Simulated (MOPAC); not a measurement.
**AlPNH4OF (SMILES [NH2][Al]([F])[PH]O) at PM6-D3H4**

What is the vertical ionisation energy of AlPNH4OF at PM6-D3H4? 

The results are computed with MOPAC 23.2.5.

31 further runs of the same task are left out: 31 set aside as unsound or not needed.

## (1) Starting point

AlPNH4OF: 9 atoms, total charge 0, spin state singlet. SMILES: `[NH2][Al]([F])[PH]O`. Geometry: optimised at PM6-D3H4. This is one conformer, not always the lowest.

Bond lengths: N1–Al2 1.757 Å, Al2–F3 1.642 Å, Al2–P4 2.380 Å, P4–O5 1.745 Å, N1–H6 1.037 Å, N1–H7 1.035 Å, P4–H8 1.459 Å, O5–H9 0.992 Å. Angles: N1–Al2–F3 121.5°, N1–Al2–P4 122.1°, F3–Al2–P4 116.2°, Al2–P4–O5 93.5°, Al2–N1–H6 116.1°, Al2–N1–H7 116.7°, Al2–P4–H8 97.6°, O5–P4–H8 97.6°, P4–O5–H9 110.6°, H6–N1–H7 112.5°.

## (2) Vibrational wavenumbers at PM6-D3H4

input.mop

```
PM6-D3H4 FORCE THERMO(200,600,200) AUX(PRECISION=6) T=10M THREADS=1
PM6-D3H4 frequencies

N      1.556005 1     0.968554 1    -0.373620 1
Al     0.910050 1    -0.545540 1     0.240239 1
F      1.844037 1    -1.595606 1     1.089755 1
P     -1.311061 1    -1.258183 1    -0.233392 1
O     -1.946073 1     0.366794 1    -0.234582 1
H      0.864319 1     1.719464 1    -0.553765 1
H      2.417289 1     1.324222 1     0.077008 1
H     -1.695130 1    -1.613599 1     1.128074 1
H     -2.343336 1     0.585340 1    -1.117024 1
```

Command:

```
$ mopac input.mop
```

input.out:

```text
MOPAC v23.2.5
PM6-D3H4 CALCULATION RESULTS
[...]
           Empirical Formula: H4 N O Al F P  =     9 atoms
      MOLECULAR POINT GROUP   :   C1
[...]
 DIPOLE           X         Y         Z       TOTAL
 POINT-CHG.    -0.878    -1.170    -1.080     1.818
 HYBRID        -0.610     0.312     2.153     2.260
 SUM           -1.489    -0.858     1.073     2.026
          GRADIENT NORM =   0.09323
[...]
          ZERO POINT ENERGY      30.915 KCAL/MOL
[...]
 FREQUENCY            42.95         P 4 -- O 5         +54.3% (945.9%)      0.0%
[...]
 FREQUENCY           106.66         N 1 -- Al2         +31.0% (453.9%)      2.0%
[...]
 FREQUENCY          2552.33         O 5 -- H 9         +99.7% ( 99.9%)     98.1%
[...]
 FREQUENCY          2728.53         P 4 -- H 8         +99.8% (100.0%)     99.9%
[...]
 FREQUENCY          2763.28         N 1 -- H 6         +52.4% ( 74.7%)     98.2%
[...]
 FREQUENCY          2857.97         N 1 -- H 7         +53.0% ( 70.8%)     98.5%
[...]
   TEMP. (K)   PARTITION FUNCTION   H.O.F.    ENTHALPY  HEAT CAPACITY ENTROPY
                                   KCAL/MOL   CAL/MOLE    CAL/K/MOL  CAL/K/MOL
 298.00  VIB.     0.1313D+03                  3055.8970    18.4030    19.9466
         ROT.     0.2527D+06                   888.2803     2.9808    27.7013
         INT.     0.3317D+08                  3944.1773    21.3839    47.6479
         TRA.     0.1130D+28                  1480.4672     4.9680    40.0266
         TOT.                     -141.508    5424.6445    26.3519    87.6745
 200.00  VIB.     0.2268D+02                  1471.9124    13.7925    13.5623
         ROT.     0.1389D+06                   596.1613     2.9808    26.5126
[...]
           FORCE CONSTANT IN CARTESIAN COORDINATES (Millidynes/A)
    ATOM   CHEMICAL       X               Y               Z
   NUMBER   SYMBOL  FORCE CONSTANT  FORCE CONSTANT  FORCE CONSTANT
      1       N        7.331275        6.277845        1.424512
      2      Al        7.886129        7.190592        0.846181
      3       F        1.903706        4.558901        0.102953
      4       P        4.760341        4.510694        4.037758
      5       O        2.255793        3.194199        2.692272
      6       H        1.653217        3.316572        0.619153
      7       H        1.694341        3.408871        0.524367
      8       H        1.999930        0.469314        2.486698
      9       H        0.964158        2.352567        1.224082
[...]
 * JOB ENDED NORMALLY *
[...]
```

It took 0.28 s on 1 thread of Arm Neoverse V1, shared host.

## (3) The doublet cation: a single-point energy at PM6-D3H4

alfh4nop.mop

```
PM6-D3H4 1SCF CHARGE=1 DISP AUX(PRECISION=9) THREADS=1
AlFH4NOP energy

N      1.556005 1     0.968554 1    -0.373620 1
Al     0.910050 1    -0.545540 1     0.240239 1
F      1.844037 1    -1.595606 1     1.089755 1
P     -1.311061 1    -1.258183 1    -0.233392 1
O     -1.946073 1     0.366794 1    -0.234582 1
H      0.864319 1     1.719464 1    -0.553765 1
H      2.417289 1     1.324222 1     0.077008 1
H     -1.695130 1    -1.613599 1     1.128074 1
H     -2.343336 1     0.585340 1    -1.117024 1
```

Command:

```
$ mopac alfh4nop.mop
```

alfh4nop.out:

```text
MOPAC v23.2.5
PM6-D3H4 CALCULATION RESULTS
[...]
           Empirical Formula: H4 N O Al F P  =     9 atoms
      MOLECULAR POINT GROUP   :   C1
[...]
     SCF FIELD WAS ACHIEVED
[...]
                              SUM =         68.07491 KCAL/MOL = FINAL HEAT OF FORMATION
          TOTAL ENERGY            =      -1184.13407 EV
          ELECTRONIC ENERGY       =      -2963.19668 EV
          CORE-CORE REPULSION     =       1779.06261 EV
          COSMO AREA              =        131.41 SQUARE ANGSTROMS
          COSMO VOLUME            =        121.21 CUBIC ANGSTROMS
          IONIZATION POTENTIAL    =         14.419856 EV
          ALPHA SOMO LUMO (EV)    =        -14.730 -5.113
          BETA  SOMO LUMO (EV)    =        -14.420 -8.756
          NO. OF ALPHA ELECTRONS  =         15
          NO. OF BETA  ELECTRONS  =         14
          MOLECULAR WEIGHT        =        110.9914         POINT GROUP:  C1
[...]
                             CARTESIAN COORDINATES
   1    N        1.556005000     0.968554000    -0.373620000
   2   Al        0.910050000    -0.545540000     0.240239000
   3    F        1.844037000    -1.595606000     1.089755000
   4    P       -1.311061000    -1.258183000    -0.233392000
   5    O       -1.946073000     0.366794000    -0.234582000
   6    H        0.864319000     1.719464000    -0.553765000
   7    H        2.417289000     1.324222000     0.077008000
   8    H       -1.695130000    -1.613599000     1.128074000
   9    H       -2.343336000     0.585340000    -1.117024000
           Empirical Formula: H4 N O Al F P  =     9 atoms
      MOLECULAR POINT GROUP   :   C1
[...]
              NET ATOMIC CHARGES AND DIPOLE CONTRIBUTIONS
  ATOM NO.   TYPE          CHARGE      No. of ELECS.   s-Pop       p-Pop       d-Pop
    1          N          -0.647293        5.6473     1.55851     4.08878
    2         Al           0.957716        2.0423     0.81800     1.15463     0.06966
    3          F          -0.361613        7.3616     1.96675     5.39486
    4          P           0.558948        4.4411     1.59315     2.82511     0.02279
    5          O          -0.505430        6.5054     1.83921     4.66622
    6          H           0.266921        0.7331     0.73308
    7          H           0.289999        0.7100     0.71000
    8          H           0.086215        0.9138     0.91379
    9          H           0.354537        0.6455     0.64546
 DIPOLE           X         Y         Z       TOTAL
 POINT-CHG.    -3.251     0.066    -2.175     3.912
 HYBRID        -1.365     0.344     0.624     1.540
 SUM           -4.616     0.410    -1.551     4.887
[...]
                    (S**2)  =    0.756094
[...]
 * JOB ENDED NORMALLY *
[...]
```

Wall time 0.06 s (1 thread of Arm Neoverse V1, shared host).

## (4) What came out

Level: PM6-D3H4.

```
                                          quantity            value
                run 2, PM6-D3H4: heat of formation  -141.5 kcal/mol
       run 2, PM6-D3H4: lowest harmonic wavenumber          43 cm⁻¹
      run 2, PM6-D3H4: highest harmonic wavenumber        2858 cm⁻¹
                run 2, PM6-D3H4: zero-point energy     129.3 kJ/mol
                      doublet cation: total energy     -43.51612 Eh
        doublet cation: HOMO energy (over α and β)        -14.42 eV
        doublet cation: LUMO energy (over α and β)         -8.76 eV
                 doublet cation: dispersion energy     -2.90 kJ/mol
                 doublet cation: heat of formation    68.1 kcal/mol
                              doublet cation: ⟨S²⟩            0.756
vertical ionisation energy (to the doublet cation)         9.088 eV
```

The vertical ionisation energy comes to 9.09 eV (210 kcal/mol). All 21 modes (run 2, PM6-D3H4) are real, so the shape is a minimum at this level.
